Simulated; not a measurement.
**F started in the widest void in bixbyite In2O3, 81 atoms, charge 0**

Wanted: geometry, formation energy and gap levels of the defect, compared across PBEsol and HSE06.

All numbers are computed with an electronic-structure code (PAW, plane waves).

**1. The system as built**

81 atoms (32 In, 48 O, 1 F); a = 10.161 Å, b = 10.161 Å, c = 10.161 Å, α = 90.00°, β = 90.00°, γ = 90.00°. All atoms were shaken off their sites by about 0.02 Å along each axis. Defect site 1: (0.612, 0.613, 0.620). Starting moments add up to 1 μB.

Plan of the steps: (2) PBEsol relaxation at the single k point (¼, ¼, ¼), on 1 × NVIDIA GB200 with 8 threads of Arm Neoverse-V2; (3) HSE06 single point at the single k point (¼, ¼, ¼), on 1 × NVIDIA GB200 with 8 threads of Arm Neoverse-V2.

**2. Relaxing the atoms with PBEsol**

The input, in.yaml:

```yaml
crystal:
  lattice:
    - [10.161438, 0.000000, 0.000000]
    - [0.000000, 10.161438, 0.000000]
    - [0.000000, 0.000000, 10.161438]
  atoms:
    - { symbol: In, position: [0.248653, 0.248138, 0.251035] }
    - { symbol: In, position: [0.466466, 0.997297, 0.248373] }
    - { symbol: In, position: [0.036497, 0.998188, 0.747743] }
    - { symbol: In, position: [0.246389, 0.468727, 0.001213] }
    - { symbol: In, position: [0.753383, 0.031655, 0.998610] }
    - { symbol: In, position: [0.999404, 0.248900, 0.465995] }
    - { symbol: In, position: [0.000188, 0.755437, 0.035608] }
    - { symbol: In, position: [0.034613, 0.502351, 0.246473] }
    - { symbol: In, position: [0.253156, 0.034482, 0.499777] }
    - { symbol: In, position: [0.496832, 0.251379, 0.032360] }
    - { symbol: In, position: [0.534573, 0.500351, 0.250042] }
    - { symbol: In, position: [0.751724, 0.533503, 0.998073] }
    - { symbol: In, position: [0.250642, 0.966139, 0.001583] }
    - { symbol: In, position: [0.499252, 0.251599, 0.535137] }
    - { symbol: In, position: [0.535318, 0.000935, 0.752413] }
    - { symbol: In, position: [0.965618, 0.002355, 0.248564] }
    - { symbol: In, position: [0.752393, 0.248006, 0.249393] }
    - { symbol: In, position: [0.748585, 0.464148, 0.498079], spin: 0.091 }
    - { symbol: In, position: [0.246511, 0.533176, 0.502398] }
    - { symbol: In, position: [0.999894, 0.750624, 0.537168] }
    - { symbol: In, position: [0.001112, 0.249820, 0.963038] }
    - { symbol: In, position: [0.250366, 0.749162, 0.247441] }
    - { symbol: In, position: [0.501704, 0.748125, 0.466491], spin: 0.091 }
    - { symbol: In, position: [0.247649, 0.251276, 0.752503] }
    - { symbol: In, position: [0.465940, 0.504814, 0.749555], spin: 0.091 }
    - { symbol: In, position: [0.749675, 0.747783, 0.752668], spin: 0.091 }
    - { symbol: In, position: [0.250362, 0.752297, 0.749860] }
    - { symbol: In, position: [0.750627, 0.747021, 0.250156] }
    - { symbol: In, position: [0.750724, 0.253088, 0.749551] }
    - { symbol: In, position: [0.968877, 0.500129, 0.750245] }
    - { symbol: In, position: [0.750427, 0.965198, 0.501167] }
    - { symbol: In, position: [0.498083, 0.750994, 0.965746] }
    - { symbol: O, position: [0.388615, 0.150323, 0.380972] }
    - { symbol: O, position: [0.606629, 0.342300, 0.378945] }
    - { symbol: O, position: [0.110701, 0.151743, 0.618776] }
    - { symbol: O, position: [0.381529, 0.392374, 0.154980] }
    - { symbol: O, position: [0.379646, 0.607270, 0.345368] }
    - { symbol: O, position: [0.616764, 0.108374, 0.152312] }
    - { symbol: O, position: [0.157673, 0.386008, 0.390252] }
    - { symbol: O, position: [0.344312, 0.379229, 0.610199] }
    - { symbol: O, position: [0.158028, 0.618078, 0.107298] }
    - { symbol: O, position: [0.112908, 0.346487, 0.120970] }
    - { symbol: O, position: [0.113285, 0.108250, 0.344658] }
    - { symbol: O, position: [0.344047, 0.115455, 0.109771] }
    - { symbol: O, position: [0.610428, 0.655200, 0.112782] }
    - { symbol: O, position: [0.389679, 0.849293, 0.118424] }
    - { symbol: O, position: [0.844585, 0.883246, 0.110051] }
    - { symbol: O, position: [0.656240, 0.385234, 0.109280] }
    - { symbol: O, position: [0.883044, 0.107148, 0.844942] }
    - { symbol: O, position: [0.655249, 0.116426, 0.609979] }
    - { symbol: O, position: [0.844560, 0.119947, 0.393468] }
    - { symbol: O, position: [0.380341, 0.112260, 0.653431] }
    - { symbol: O, position: [0.893694, 0.347509, 0.621809] }
    - { symbol: O, position: [0.891260, 0.152754, 0.121017] }
    - { symbol: O, position: [0.883715, 0.388948, 0.344522] }
    - { symbol: O, position: [0.885189, 0.609735, 0.153758] }
    - { symbol: O, position: [0.109945, 0.845479, 0.882246] }
    - { symbol: O, position: [0.119370, 0.610195, 0.654866] }
    - { symbol: O, position: [0.115714, 0.387506, 0.846949] }
    - { symbol: O, position: [0.108471, 0.653397, 0.382752] }
    - { symbol: O, position: [0.621616, 0.889479, 0.344836] }
    - { symbol: O, position: [0.117451, 0.887252, 0.156410] }
    - { symbol: O, position: [0.343610, 0.880409, 0.389177] }
    - { symbol: O, position: [0.158067, 0.883508, 0.608035] }
    - { symbol: O, position: [0.343373, 0.616736, 0.892058] }
    - { symbol: O, position: [0.388089, 0.346380, 0.881753] }
    - { symbol: O, position: [0.600990, 0.153314, 0.884852] }
    - { symbol: O, position: [0.155926, 0.119986, 0.886901] }
    - { symbol: O, position: [0.890166, 0.655621, 0.884094] }
    - { symbol: O, position: [0.878598, 0.889864, 0.656293] }
    - { symbol: O, position: [0.657729, 0.883033, 0.889205] }
    - { symbol: O, position: [0.608765, 0.845789, 0.618369], spin: 0.091 }
    - { symbol: O, position: [0.394144, 0.652691, 0.615437], spin: 0.091 }
    - { symbol: O, position: [0.887972, 0.849064, 0.382127] }
    - { symbol: O, position: [0.615399, 0.609328, 0.847563], spin: 0.091 }
    - { symbol: O, position: [0.619713, 0.387027, 0.654258], spin: 0.091 }
    - { symbol: O, position: [0.380970, 0.890240, 0.843847] }
    - { symbol: O, position: [0.847539, 0.615097, 0.609130], spin: 0.091 }
    - { symbol: O, position: [0.656008, 0.613087, 0.389052], spin: 0.091 }
    - { symbol: O, position: [0.843163, 0.380094, 0.888210] }
    - { symbol: F, position: [0.611505, 0.608256, 0.621230], spin: 0.091 }
  symmetry: { detect: false }
kpoints:
  mp_grid: { grid: [1, 1, 1], shift: [0.25, 0.25, 0.25] }
hamiltonian:
  xc: pbesol
magnetization:
  spin_polarized: true
scf:
  occupations: { method: fermi_dirac, width: 0.01 }
relax:
  f_tol: 0.03
  max_steps: 80
  escape_saddle: false
  adjacent_minimum: "off"
output:
  forces: true
  eigenvalues: true
  populations: true
```

Run with:

```bash
dft run in.yaml --threads 8 --pin off --max-ram 118750MiB --runs-dir r --events-out ev --progress --plain --backend cuda --devices 0, --max-vram 170GiB
```

The runs that follow: HSE06 single point.

What does the calculation give? Wanted: for each run, formation energy; host gap; top filled to lowest empty; moment.

**Answer**, as computed:

```
             level         time  formation energy (eV)  host gap (eV)  top filled to lowest empty (eV)  moment (μB)
PBEsol, relaxation  7.7 s (GPU)                  -0.19           1.02                             none         1.00
             HSE06   70 s (GPU)                   0.53           2.62                             0.35         1.00
```

```
            quantity                             value
          relaxation  5 recorded steps, 1.41 eV gained
       largest shift                      0.27 Å (O73)
largest local moment                     +0.16 μB on O
```

**What this shows.** Relaxation gains 1.41 eV, with shifts up to 0.27 Å (O73). The formation energy goes from -0.19 eV (PBEsol) to 0.53 eV (HSE06). The reservoirs are the elements' reference phases; where the defect changes the composition, the value depends on that choice. HSE06 puts 1 localised level over 0.1 eV inside the gap, at 0.55 (empty) eV, the tightest of them shared by about 14 atoms. PBEsol leaves levels partly filled (a spacing under the smearing width does that too), while HSE06 opens a spacing of 0.35 eV. The host's edges were read at Γ, so band-like levels at this k point need not coincide with them. Finite-cell errors of some tenths of an eV remain in such numbers.
